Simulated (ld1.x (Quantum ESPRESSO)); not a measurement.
**A TM potential for aluminium, from input to tests**

Aim: build the potential from the settings below, then test how well it stands in for the atom: other configurations, scattering, ghost states and the plane-wave cutoff that it needs.

The numbers are computed with ld1.x (Quantum ESPRESSO) 7.5 (LDA (PZ), non-relativistic, spin-unpolarised reference atom).

### Step 1. Starting point

The settings as typed:

* element: aluminium (Al, Z = 13)
* type: norm-conserving Troullier–Martins (Kleinman–Bylander form)
* frozen core: [He]
* valence charge: 11
* reference configuration: 2s2 2p6 3s1 3p2
* partial waves: 2p (bound): rc 0.55 bohr; 2s (bound): rc 0.30 bohr
* occupied shells without a wave: 3p, 3s
* local potential: the s channel
* core correction: a·sin(br)/r model core, default radius (core density twice the valence density)

The nodes and maxima of the atom's own shells, from an earlier all-electron run, set the scale for the radii.

All-electron outer shells of the reference configuration (LDA (PZ), non-relativistic, ld1.x):

| shell | level (eV) | outermost node (bohr) | outermost maximum (bohr) |
| --- | --- | --- | --- |
| 1s | -1502.68 | – | 0.08 |
| 2s | -108.82 | 0.17 | 0.50 |
| 2p | -71.50 | – | 0.43 |
| 3s | -8.64 | 0.80 | 2.03 |
| 3p | -3.41 | 0.81 | 2.55 |

### Step 2. The generation run

The input, Al.in:

```
 &input
   title='Al', zed=13., rel=0, dft='PZ', iswitch=3,
   config='[Ne] 3s1 3p2',
   nld=2, rlderiv=0.60, eminld=-10.0, emaxld=5.0, deld=0.04
 /
 &inputp
   pseudotype=2, tm=.true., lloc=0,
   nlcc=.true.,
   file_pseudopw='Al.UPF', file_wfcaegen='ae.wfc', file_wfcncgen='nc.wfc', file_beta='beta', file_chi='chi'
 /
2
2P  2  1   6.00   0.00  0.55  0.55  0.0
2S  1  0   2.00   0.00  0.30  0.30  0.0
 &test
   configts(1)='2s2 2p6 3s1 3p2'
 /
```

Launch:

```bash
$ ld1.x < Al.in > Al.out
```

Output in Al.out (without the banner and most projector matrices):

```text
     Program LD1 v.7.5
     --------------------------- All-electron run ----------------------------

     Al

     atomic number is 13.00
     dft =PZ   lsd =0 sic =0 latt =0  beta=0.20 tr2=1.0E-14
     Exchange-correlation= PZ
                           (   1   1   0   0   0   0   0)
     mesh =1135 r(mesh) = 100.48924 a.u. xmin = -7.00 dx = 0.01250
     1 Ry =  13.60569312 eV

     n l     nl                  e(Ry)          e(Ha)          e(eV)
     1 0     1S 1( 2.00)      -110.4447       -55.2223     -1502.6767
     2 0     2S 1( 2.00)        -7.9979        -3.9990      -108.8174
     2 1     2P 1( 6.00)        -5.2553        -2.6277       -71.5024
     3 0     3S 1( 1.00)        -0.6348        -0.3174        -8.6369
     3 1     3P 1( 2.00)        -0.2509        -0.1255        -3.4140

     final scf error:  2.3E-15 reached in  17 iterations

     Etot =    -482.241535 Ry,    -241.120767 Ha,   -6561.230331 eV

     Ekin =     480.957757 Ry,     240.478878 Ha,    6543.763644 eV
     Encl =   -1152.273115 Ry,    -576.136558 Ha,  -15677.474402 eV
     Eh   =     223.852765 Ry,     111.926382 Ha,    3045.672023 eV
     Exc  =     -34.778941 Ry,     -17.389470 Ha,    -473.191597 eV

     normalization and overlap integrals

     s(1S/1S) =  1.000000  <r> =   0.1210  <r2> =    0.0197  r(max) =   0.0789
     s(2S/2S) =  1.000000  <r> =   0.6306  <r2> =    0.4770  r(max) =   0.5016
     s(2P/2P) =  1.000000  <r> =   0.6044  <r2> =    0.4648  r(max) =   0.4264
     s(3S/3S) =  1.000000  <r> =   2.4856  <r2> =    7.2152  r(max) =   2.0341
     s(3P/3P) =  1.000000  <r> =   3.2774  <r2> =   12.8662  r(max) =   2.5473

     ------------------------ End of All-electron run ------------------------

     --------------------- Generating NC pseudopotential ---------------------

      Generating local pot.: lloc=0, matching radius rcloc =   0.3000

      Computing core charge for nlcc:

       r > 0.17 : true rho core
       r < 0.17 : rho core = a sin(br)/r    a=  57.56  b=  14.28

      Integrated core pseudo-charge :   4.12

      Wfc   2P  rcut= 0.554  Using Troullier-Martins method

     ------------------- End of pseudopotential generation -------------------

     [... the all-electron block is printed once more ...]


     Computing logarithmic derivative in   0.60129
     Computing logarithmic derivative in   0.60129
     Computing the partial wave expansion
       no projector for channel:   0
     R is outside the sphere for l=    1 j= 0.00

     ---------------------- Testing the pseudopotential ----------------------

     Al

     atomic number is 13.00   valence charge is 11.00
     dft =PZ   lsd =0 sic =0 latt =0  beta=0.20 tr2=1.0E-14
     mesh =1135 r(mesh) = 100.48924 xmin = -7.00 dx = 0.01250

     n l     nl             e AE (Ry)        e PS (Ry)    De AE-PS (Ry)
     1 0     2S   1( 2.00)       -7.99793       -7.99793       -0.00000
     2 1     2P   1( 6.00)       -5.25533       -5.25533       -0.00000
     2 0     3S   1( 1.00)       -0.63480       -0.63766        0.00286
     3 1     3P   1( 2.00)       -0.25092       -0.25068       -0.00024

     eps = 4.5E-15  iter = 12

     Etot =    -482.241535 Ry,    -241.120767 Ha,   -6561.230331 eV
     Etotps =  -168.017321 Ry,     -84.008660 Ha,   -2285.992102 eV

     Ekin =     131.544568 Ry,      65.772284 Ha,    1789.755018 eV
     Encl =    -295.332160 Ry,    -147.666080 Ha,   -4018.198743 eV
     Ehrt =     118.686575 Ry,      59.343288 Ha,    1614.813123 eV
     Ecxc =     -26.962407 Ry,     -13.481204 Ha,    -366.842236 eV
     (Ecc =      -5.908176 Ry,      -2.954088 Ha,     -80.384834 eV)
     Epseu=     -95.953896 Ry,     -47.976948 Ha,   -1305.519264 eV

     ---------------------- End of pseudopotential test ----------------------
```

It took 1.1 s on 1 thread, shared host. (Generation and the later configuration tests together.)

Partial waves on a coarse radial grid (AE all-electron, PS pseudo):

| r (bohr) | 2p AE | 2p PS |
| --- | --- | --- |
| 0.028 | 0.0449 | 0.0232 |
| 0.055 | 0.1464 | 0.0878 |
| 0.083 | 0.2815 | 0.1927 |
| 0.110 | 0.4219 | 0.3218 |
| 0.138 | 0.5654 | 0.4735 |
| 0.165 | 0.6948 | 0.6252 |
| 0.193 | 0.8152 | 0.7761 |
| 0.220 | 0.9163 | 0.9065 |
| 0.248 | 1.0047 | 1.0193 |
| 0.275 | 1.0745 | 1.1037 |
| 0.303 | 1.1316 | 1.1665 |
| 0.330 | 1.1731 | 1.2060 |
| 0.358 | 1.2035 | 1.2296 |
| 0.385 | 1.2218 | 1.2396 |
| 0.413 | 1.2309 | 1.2409 |
| 0.440 | 1.2314 | 1.2360 |
| 0.468 | 1.2245 | 1.2260 |
| 0.495 | 1.2118 | 1.2121 |
| 0.523 | 1.1934 | 1.1934 |
| 0.550 | 1.1715 | 1.1715 |
| 0.578 | 1.1453 | 1.1453 |
| 0.605 | 1.1172 | 1.1172 |
| 0.633 | 1.0859 | 1.0859 |
| 0.660 | 1.0542 | 1.0542 |
| 0.688 | 1.0200 | 1.0200 |
| 0.715 | 0.9862 | 0.9862 |

(Continued in part 2 of 2.)
